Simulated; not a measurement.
# LuBW3: one candidate of a structure search, part 3 of 3

The task: take a trial cell of LuBW3 to zero force and stress.

DFT PBE, scalar-relativistic, plane waves, PAW.

**4. Final relaxation**

The end of the coarse run is made exact in the group found at a tolerance of 0.06 Å and reduced to its primitive cell.

Contents of input.yaml:

```yaml
crystal:
  lattice:
    - [4.7410683589, 0.0, 0.0]
    - [0.0, 4.7410683589, 0.0]
    - [0.0, 0.0, 4.7410683589]
  atoms:
    - { symbol: Lu, position: [0.5, 0.5, 0.5] }
    - { symbol: B, position: [0.0, 0.0, 0.0] }
    - { symbol: W, position: [0.0, 0.5, 0.5] }
    - { symbol: W, position: [0.5, 0.5, 0.0] }
    - { symbol: W, position: [0.5, 0.0, 0.5] }
basis:
  ecutwfc: 420
kpoints:
  mp_grid: { grid: [8, 8, 8] }
hamiltonian:
  xc: pbe
scf:
  occupations: { method: gaussian, width: 0.1 }
output:
  forces: true
  stress: true
  eigenvalues: true
relax:
  adjacent_minimum: "off"
  f_tol: 0.01
  max_steps: 80
  cell: { stress_tol: 0.05 }
```

The run is started by

```
$ dft run input.yaml --threads 1 --pin off --max-ram 2560MiB --backend cpu --events-out ev --progress --plain --runs-dir out
```

What it wrote (excerpt; [...] marks lines left out):

```text
Warning: RAYON_NUM_THREADS=1 ignored (pool sized by the plan → 1); use --threads N
[...]
Pseudopotentials: kind: paw
Pseudopotential: Lu, paw, valence charge 25, recommended cutoff 420 eV (normal), Lu.paw
Pseudopotential: B, paw, valence charge 3, recommended cutoff 420 eV (normal), B.paw
Pseudopotential: W, paw, valence charge 14, recommended cutoff 420 eV (normal), W.paw
Functional definition: PBE
[...]
Crystal: 5 atoms, lattice volume = 106.568 Å³
[...]
  cell:  # Å, volume = 107.0616 Å³
    - [4.748369686003666, -1.7654357823549657e-34, -6.419766481290786e-35]
    - [-1.6049416203226962e-35, 4.748369686003666, 0.0]
    - [1.925929944387236e-34, 0.0, 4.748369686003666]
  atoms:
    - { symbol: Lu, position: [0.5, 0.5, 0.5] }
    - { symbol: B, position: [8.145612929326185e-37, -3.3851897906021912e-37, -1.7983820761219462e-37] }
    - { symbol: W, position: [-4.5488487791512525e-37, 0.5, 0.5] }
    - { symbol: W, position: [0.5, 0.5, 8.46297447416557e-38] }
    - { symbol: W, position: [0.5, 8.462974477120979e-38, 0.5] }
```

Run time: 38 s. Hardware: 1 thread of Arm Neoverse V2, shared host; peak memory 0.45 GiB.

Step by step:

| step | energy from step 1 (eV/cell) | largest force component (eV/Å) | pressure (GPa) | volume (Å³) |
| --- | --- | --- | --- | --- |
| 1 | 0.0000 | 0.0000 | 0.42 | 106.57 |
| 2 | -0.0004 | 0.0000 | -0.10 | 107.18 |
| 3 | -0.0004 | 0.0000 | 0.00 | 107.06 |
| 4 | -0.0007 | 0.0000 | 0.00 | 107.06 |

Step 1 is the start. Step 4 repeats the geometry before it on a plane-wave basis chosen anew for that cell, so its energy need not be comparable with the rows above.

|  | before | after | change |
| --- | --- | --- | --- |
| a (Å) | 4.741 | 4.748 | +0.2 % |
| b (Å) | 4.741 | 4.748 | +0.2 % |
| c (Å) | 4.741 | 4.748 | +0.2 % |
| volume (Å³/atom) | 21.31 | 21.41 | +0.5 % |
| shortest distance (Å) | 2.371 | 2.374 | +0.2 % |
| space group (0.01 Å) | Pm-3m | Pm-3m | same |

Forces and stress were held to the start's 48 operations: a distortion of lower symmetry was not tested.

**5. Variant: dispersion d3bj**

Contents of input.yaml:

```yaml
crystal:
  lattice:
    - [4.748369686, 0.0, 0.0]
    - [0.0, 4.748369686, 0.0]
    - [0.0, 0.0, 4.748369686]
  atoms:
    - { symbol: Lu, position: [0.5, 0.5, 0.5] }
    - { symbol: B, position: [0.0, 0.0, 0.0] }
    - { symbol: W, position: [0.0, 0.5, 0.5] }
    - { symbol: W, position: [0.5, 0.5, 0.0] }
    - { symbol: W, position: [0.5, 0.0, 0.5] }
basis:
  ecutwfc: 420
kpoints:
  mp_grid: { grid: [8, 8, 8] }
hamiltonian:
  xc: pbe
  dispersion: d3bj
scf:
  occupations: { method: gaussian, width: 0.1 }
output:
  forces: true
  eigenvalues: true
  stress: true
```

The run is started by

```
$ dft run input.yaml --threads 1 --pin off --max-ram 2560MiB --backend cpu --events-out ev --progress --plain --runs-dir out
```

What it wrote (excerpt; [...] marks lines left out):

```text
Warning: RAYON_NUM_THREADS=1 ignored (pool sized by the plan → 1); use --threads N
[...]
[... 5 set-up lines as earlier in the session ...]
[...]
Crystal: 5 atoms, lattice volume = 107.062 Å³
[...]
  atom   2  B     -0.00000000     0.00000000     0.00000000
  atom   3  W      0.00000000     0.00000000     0.00000000
  atom   4  W      0.00000000    -0.00000000    -0.00000000
  atom   5  W     -0.00000000    -0.00000000     0.00000000
[...]
--- Stress (GPa, compression-positive) ---
       -3.462432      -0.000000       0.000000
       -0.000000      -3.462432       0.000000
        0.000000       0.000000      -3.462432
  P = ⅓ Tr σ = -3.4624 GPa (-34.624 kbar)
--- Band table (eV; the first three rows and the last of 35) ---
[...]
```

Run time: 9 s. Hardware: 1 thread of Arm Neoverse V2, shared host; peak memory 0.43 GiB.

```
    run     ending                                     energy change  pressure (GPa)  gap (eV)  force (eV/Å)  cycles  time
 step 4  converged                                                 0             0.0      0.00          0.00       -  38 s
variant  converged  -545.2 meV/atom (offset of the dispersion model)            -3.5      0.00          0.00       9   9 s
```

Changing the dispersion term moves the energy by -545.2 meV/atom, and the pressure goes from 0.0 to -3.5 GPa. The dispersion term adds attraction between atoms and pulls the pressure down.

**6. What came out**

This closing draws on all 3 parts. Changes of volume or cell count from the first structure of part 1.

| quantity | value |
| --- | --- |
| symmetry at the end (tolerance 0.05 Å) | space group Pm-3m (No. 221) |
| conventional cell | a = 4.748 Å, b = 4.748 Å, c = 4.748 Å, α = 90.00°, β = 90.00°, γ = 90.00° |
| volume | 21.41 Å³/atom |
| energy over the elements | +3.79 eV/atom |
| gap on the mesh | none (metal) |

The symmetry goes from space group Pmmm (No. 47) to space group Pm-3m (No. 221), and the volume per atom grows by 42.8 % from the first guess. The formation energy is positive, so the separate elements lie lower. No finished test with a distortion of lower symmetry is shown, so the end may be a saddle point. Spin-orbit coupling is left out for Lu, W.
